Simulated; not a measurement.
# GaSb: stackings, part 2 of 4

This session works out how other stackings of the layers compare in energy and gap, starting from GaSb; the parent structure is relaxed first.

DFT PBE, scalar-relativistic, plane waves, PAW. The cell was made up by rule, so the compound may not exist in this form.

### Step 4. Relaxation repeated from the new cell

Input file input.yaml:

```yaml
crystal:
  lattice:
    - [4.3786217913, 2.922e-07, 0.0]
    - [-2.1893111487, 3.7919975587, 0.0]
    - [0.0, 0.0, 7.2198617558]
  atoms:
    - { symbol: Ga, position: [0.0, 0.0, 0.000476413] }
    - { symbol: Sb, position: [0.0, 0.0, 0.374523587] }
    - { symbol: Ga, position: [0.3333333333, 0.6666666667, 0.500476413] }
    - { symbol: Sb, position: [0.3333333333, 0.6666666667, 0.874523587] }
basis:
  ecutwfc: 420
kpoints:
  mp_grid: { grid: [12, 12, 6] }
hamiltonian:
  xc: pbe
scf:
  occupations: { method: gaussian, width: 0.1 }
output:
  forces: true
  stress: true
  eigenvalues: true
  write_density: true
  write_potential: true
  elf: true
  volumetric_format: npy
relax:
  adjacent_minimum: "off"
  f_tol: 0.005
  max_steps: 80
  cell: { stress_tol: 0.05 }
```

Launch:

```bash
> dft run input.yaml --threads 1 --pin off --max-ram 2560MiB --backend cpu --events-out ev --progress --plain --runs-dir out
```

Log, shortened:

```text
Warning: RAYON_NUM_THREADS=1 ignored (pool sized by the plan → 1); use --threads N
[...]
Pseudopotentials: kind: paw
Pseudopotential: Ga, paw, valence charge 13, recommended cutoff 420 eV (normal), Ga.paw
Pseudopotential: Sb, paw, valence charge 15, recommended cutoff 420 eV (normal), Sb.paw
Functional definition: PBE
[...]
Crystal: 4 atoms, lattice volume = 119.877 Å³
[...]
  cell:  # Å, volume = 119.8766 Å³
    - [4.378621791282723, 2.921984857380457e-7, 0.0]
    - [-2.189311148692673, 3.7919975587157193, 0.0]
    - [0.0, 0.0, 7.2198617558]
  atoms:
    - { symbol: Ga, position: [9.251858539620026e-18, -5.0885221963063393e-17, 0.000476413] }
    - { symbol: Sb, position: [9.251858539620026e-18, -5.0885221963063393e-17, 0.374523587] }
    - { symbol: Ga, position: [0.3333333333333333, 0.6666666666666666, 0.500476413] }
    - { symbol: Sb, position: [0.3333333333333333, 0.6666666666666666, 0.874523587] }
```

Run time: 80 s. Hardware: 1 thread of Arm Neoverse V1, shared host; peak memory 0.51 GiB.

Relaxation path:

```
step  E - E(step 1) (eV/cell)  largest force component (eV/Å)  pressure (GPa)  volume (Å³)
   1                   0.0000                          0.0012            0.00       119.88
   2                   0.0000                          0.0012            0.00       119.88
```

Step 1 is the start. Step 2 repeats the geometry before it on a plane-wave basis chosen anew for that cell, so its energy need not be comparable with the rows above.

|  | before | after | change |
| --- | --- | --- | --- |
| a (Å) | 4.379 | 4.379 | 0.0 % |
| b (Å) | 4.379 | 4.379 | 0.0 % |
| c (Å) | 7.220 | 7.220 | 0.0 % |
| volume (Å³/atom) | 29.97 | 29.97 | 0.0 % |
| shortest distance (Å) | 2.687 | 2.687 | 0.0 % |
| space group (0.01 Å) | P6_3mc | P6_3mc | same |

The run keeps the 12 symmetry operations of the start, so it could not have lowered the symmetry.

Density in a lattice plane of the grid's cell (edges 4.38 and 7.22 Å, at 0.667 of the third edge), which holds Ga and Sb.

Ten even steps from '0' (0.02 e/Å³) to '9' (36.57 e/Å³):
```
00000100000000
00013410000000
00013410000000
00001100000000
00000000000000
00000000000000
00000000000000
00000000000000
00002310000000
00017920000000
00002300000000
00000000000000
00000000000000
00000000000000
00000000000000
00000000000000
00000000000000
00000000000000
00000000000000
00000000000000
```
Columns run along the first of these edges and rows up along the second, over one cell in 14 and 20 even steps from the bottom left corner. Atoms in the plane (fractional): Ga at (0.33, 0.50), Sb at (0.33, 0.87).

ELF in the same plane.

Ten even steps from ' ' (0.00) to '@' (0.67):
```
%%%%++--....--++##@@##++==**
@@##==..      ==**@@##++==**
%%**==..      ==**%%**----++
**##++--....--++**##==::..--
==####**++++****##++::    ..
::++%%@@@@@@@@@@**--..      
..==**##****####++::..      
--======----======--::......
++==--::    ..--==++========
##++==..  ::  --==####****##
%%##==::    ..--++%%%%####%%
%%%%++==------==##@@%%######
%%##**==----==++##%%####**##
**++==----------==**######**
==::....    ....::--++****++
::..            ..::--======
::..      ..    ....::------
------========----::--------
++**####****####**++====--==
##@@##++++++++**%%%%**====++
```
Columns run along the first of these edges and rows up along the second, over one cell in 14 and 20 even steps from the bottom left corner. Atoms in the plane (fractional): Ga at (0.33, 0.50), Sb at (0.33, 0.87).

Both are smooth fields of the valence electrons: close to the nuclei they are not physical.

The highest ELF values outside the cores: 0.72 on the Sb–Ga line, 1.3 Å from Sb; 0.72 on the Ga–Sb line, 1.3 Å from Ga.

### Step 5. Changing settings: mp_grid.grid [4, 4, 2], mp_grid.shift [0.5, 0.5, 0.5], scf.algorithm direct_min

Changes to input.yaml since step 4:

```diff
@@ -13,3 +13,3 @@
 kpoints:
-  mp_grid: { grid: [12, 12, 6] }
+  mp_grid: { grid: [4, 4, 2], shift: [0.5, 0.5, 0.5] }
 hamiltonian:
@@ -18,14 +18,6 @@
   occupations: { method: gaussian, width: 0.1 }
+  algorithm: direct_min
 output:
   forces: true
+  eigenvalues: true
   stress: true
-  eigenvalues: true
-  write_density: true
-  write_potential: true
-  elf: true
-  volumetric_format: npy
-relax:
-  adjacent_minimum: "off"
-  f_tol: 0.005
-  max_steps: 80
-  cell: { stress_tol: 0.05 }
```

Launch:

```bash
> dft run input.yaml --threads 1 --pin off --max-ram 2560MiB --backend cpu --events-out ev --progress --plain --runs-dir out
```

Log:

```text
Warning: crystal.symmetry: narrowed to the stabiliser of the k-point mesh — unitary ops 12 → 4; excluded 8 operations that carry a point of the 4×4×2 mesh (shift [0.5, 0.5, 0.5]) off the mesh (the run samples exactly the mesh kpoints.mp_grid names, as under crystal.symmetry.detect: false, and its converged state has the mesh's symmetry, not the crystal's; ε∞, the Born charges and the force constants of a linear response (`dielectric:` by the response, `phonons.method: dfpt`) are averaged over those of the crystal's operations that the state keeps within a tolerance, where `mesh_tensors`, `unaveraged_element` or `gamma_mean_max_change_ev_ang2` stands beside them; a row that `dielectric.field_direction` solves alone is averaged likewise, with nothing beside; a Γ-centred mesh of equal divisions is mapped onto itself by every operation and keeps the whole group, as does a half-shifted one under kpoints.further_shifts: images)
Warning: RAYON_NUM_THREADS=1 ignored (pool sized by the plan → 1); use --threads N
Engine: dft, aarch64-unknown-linux-gnu
Pseudopotentials: kind: paw
Pseudopotential: Ga, paw, valence charge 13, recommended cutoff 420 eV (normal), Ga.paw
Pseudopotential: Sb, paw, valence charge 15, recommended cutoff 420 eV (normal), Sb.paw
Functional definition: PBE
  parameter kappa = 0.804
  parameter beta = 0.06672455060314922
  exchange = pbe_x(kappa = kappa, mu = beta*pi^2/3)
  correlation = pbe_c(beta = beta)
Crystal: 4 atoms, lattice volume = 119.877 Å³
Basis set: ecut = 420 eV, 2335 PW (Γ), exchange–correlation on 60×60×100 points (8 copies of the dense FFT grid, shifted against one another)
Bands: 34, of which v1, the nominal top of the filled ones, is band 28 counted from 1 (27 counted from 0)
Symmetry: 4 space group operations
k-points: 6 of 32 (time reversal used)
Non-local potential: Ga, projectors of the file, l = 0: 2, l = 1: 2, l = 2: 3, l = 3: 1
Non-local potential: Sb, projectors of the file, l = 0: 2, l = 1: 2, l = 2: 2, l = 3: 2
PAW form: soft (Blöchl's): semilocal exchange-correlation on the pseudo side does not see the compensation charge
PAW one-centre angular grid: Ga, 590 points (default); XC on 64 Gauss nodes
PAW one-centre angular grid: Sb, 590 points (default); XC on 64 Gauss nodes
Initial density: superposition of atomic densities (neutral atoms: chi_scale 0, normalization atom), corrected by the library's trained network
Initial wavefunctions: pseudopotential atomic-orbital guess
Functional: x = pbe(κ = 0.804, μ = 0.2195149727645171), c = pbe(β = 0.06672455060314922)
SCF iter   1: F=—  HF=-20535.658236 eV  |F-HF|=—  |Δ(HF+E_count)|=         —  Δρ=1.68e-3  dr2=5.00e-3  ethr=1.77e-3  ⟨swp⟩=6.7  Hψ=787  notcnv=0
preconditioner: auto → Resta (q_TF=auto, 2.403 Å⁻¹)  ε∞=3.2  [insulator: Δε(μ)=1.120 eV  Ē_g=13.639 eV  σ=0.100 eV  W_gap=1.00  n_scr=34 (ndim 8)  ℏωp=20.3 eV  f_vac=0.099  D(μ)=0.00/eV (n_scr^D=0)  ε∞_Penn≈3.2]
SCF iter   2: F=—  HF=-20535.659797 eV  |F-HF|=—  |Δ(HF+E_count)|=   1.56e-3  Δρ=5.73e-4  dr2=6.12e-4  ethr=8.94e-6  ⟨swp⟩=4.0  Hψ=562  notcnv=0
iter 3 solved again at ethr=2.64e-8 eV; its pass at ethr=1.09e-6 eV (dr2=1.48e-5 eV) is discarded
SCF iter   3: F=—  HF=-20535.659556 eV  |F-HF|=—  |Δ(HF+E_count)|=   2.42e-4  Δρ=1.49e-4  dr2=1.71e-5  ethr=2.64e-8  ⟨swp⟩=4.0  Hψ=1005  notcnv=0
SCF iter   4: F=—  HF=-20535.659546 eV  |F-HF|=—  |Δ(HF+E_count)|=   9.53e-6  Δρ=2.79e-5  dr2=8.11e-7  ethr=2.64e-8  ⟨swp⟩=3.0  Hψ=467  notcnv=0
SCF iter   5: F=-20535.659546 eV  HF=-20535.659546 eV  |F-HF|=2.17e-8  |Δ(HF+E_count)|=   4.22e-7  Δρ=4.84e-6  dr2=1.25e-8  ethr=1.45e-9  ⟨swp⟩=3.2  Hψ=485  notcnv=0
SCF 1 converged in 5 iterations: F = -20535.659546 eV  dr2 = 1.25e-8
  Residual-converged pass: ⟨swp⟩=4.0  Hψ=548  notcnv=0  max |occ|·‖R‖ = 6.1e-6 eV (tolerance 6.7e-6 eV)  dr2=1.26e-8  dr2_onsite=1.29e-8  max |Δocc| = 3.9e-19
SCF converged after 5 iterations
Stability not checked: this state was not tested for a lower state beside it, because a direct minimisation reached the state, and no test of it is asked (direct_minimisation; see scf.lower_state_search)
Free energy (F): -20535.659546 eV
Harris-Foulkes:  -20535.659546 eV  (|F-HF|=2.17e-8)
Internal energy: -20535.659546 eV  (E = F + TS)
E sigma→0 (E₀):  -20535.659546 eV
Fermi energy:    7.310178 eV
--- Per-component energies (eV) ---
  E_band       = -549.662589
  E_kinetic    = 643.931855
  E_local      = -7962.688231  (includes V_loc(G=0)·N_el)
  E_nonlocal   = 1574.161157
  E_hartree    = 3657.694513
  E_xc         = -413.626350
  E_vxc        = -306.542295  (∫ρ·V_xc dr)
  E_paw        = -13129.639817  (= ΣΔE_a)
  E_vpaw       = -1813.908553  (= ΣTr[D̂ρ^β])
  E_aug_tail   = -0.000251  (compensation charges beyond the density's cutoff)
  E_ewald      = -4905.492422
  E_smearing   = -0.000000  (= −TS)
  E_closure    = -0.000000  (closes the sum)
  Σ components = -20535.659546   (vs F -20535.659546, Δ=0.00e0)
--- Forces (eV/Å), atoms counted from 1 ---
  atom   1  Ga     0.00118308    -0.00068305    -0.01869932
  atom   2  Sb    -0.00739845     0.00427149     0.01870150
  atom   3  Ga    -0.00118308     0.00068305    -0.01869932
  atom   4  Sb     0.00739845    -0.00427149     0.01870150
  max |Σ_I F_I| component: 4.36e-6 eV/Å
--- Stress (GPa, compression-positive) ---
       -0.609959       0.618175      -0.000000
        0.618175       0.103849       0.000000
       -0.000000       0.000000       0.193977
  P = ⅓ Tr σ = -0.1040 GPa (-1.040 kbar)
--- Band table (eV; the first three rows and the last of 6) ---
  k-point 0: bands = ["-21.5800", "-21.5797", "-21.5700", "-21.5699", "-21.5687", "-21.5679", "-21.5560", "-21.5560", "-21.5491", "-21.5480", "-7.8330", "-7.8180", "-7.8021", "-7.8005", "-7.7914", "-7.7906", "-7.7676", "-7.7662", "-7.7607", "-7.7593", "-3.5098", "-2.5435", "1.4991", "3.6238", "4.3263", "5.3019", "6.1826", "6.2056", "8.6509", "9.1279", "10.3486", "10.7334", "10.8850", "11.2512"]
  k-point 1: bands = ["-21.5799", "-21.5788", "-21.5700", "-21.5692", "-21.5681", "-21.5675", "-21.5548", "-21.5543", "-21.5488", "-21.5486", "-7.8418", "-7.8314", "-7.7965", "-7.7952", "-7.7867", "-7.7844", "-7.7671", "-7.7664", "-7.7612", "-7.7607", "-2.5071", "-1.8998", "0.6548", "1.4425", "3.9608", "4.5544", "5.1965", "5.5226", "8.5015", "9.0530", "10.4142", "10.6099", "11.0133", "12.8240"]
  k-point 2: bands = ["-21.5800", "-21.5789", "-21.5698", "-21.5686", "-21.5681", "-21.5676", "-21.5566", "-21.5560", "-21.5490", "-21.5476", "-7.8378", "-7.8259", "-7.7972", "-7.7961", "-7.7899", "-7.7871", "-7.7692", "-7.7680", "-7.7607", "-7.7586", "-3.0347", "-2.1633", "1.0686", "2.4212", "3.9834", "4.6681", "5.5649", "5.9454", "8.4253", "9.3649", "10.3855", "10.8563", "11.4030", "11.8902"]
  k-point 5: bands = ["-21.5796", "-21.5782", "-21.5694", "-21.5687", "-21.5669", "-21.5666", "-21.5587", "-21.5578", "-21.5487", "-21.5467", "-7.8370", "-7.8300", "-7.7938", "-7.7935", "-7.7898", "-7.7878", "-7.7733", "-7.7702", "-7.7596", "-7.7560", "-2.8401", "-2.0416", "0.8293", "1.9431", "3.9107", "5.0216", "5.6896", "5.9218", "7.8710", "8.4864", "9.9509", "11.1934", "11.4217", "12.3231"]
```

Run time: 7.2 s. Hardware: 1 thread of Arm Neoverse V1, shared host; peak memory 0.33 GiB.

```
    run     ending  energy change  pressure (GPa)  gap (eV)  force (eV/Å)  cycles   time
 step 4  converged              0             0.0      0.00          0.00       -   80 s
variant  converged  -7.8 meV/atom            -0.1      1.12          0.02       5  7.2 s
```

Changing the k-point mesh and solver moves the energy by -7.8 meV/atom, and a gap of 1.12 eV opens on the mesh. Sampling errors of the energy have no fixed sign. Of the settings changed, the mesh is the one that moves energies this far. A gap read on a mesh depends on which points the mesh holds, and a coarse mesh shifts the density too. The variant is not converged in its settings.

### Step 6. The stacking ABC (kkk)

Close-packed layers are stacked in the order given (tetrahedral net, a letter for each double layer) and fully relaxed; h and k in a name mark layers with hexagonal and cubic surroundings. Energies count from the base stacking, -5133.9071 eV an atom.

The cell holds 3 Ga, 3 Sb: a = 4.379 Å, b = 4.379 Å, c = 10.830 Å, α = 90.00°, β = 90.00°, γ = 120.00°.

(Continued in part 3 of 4.)
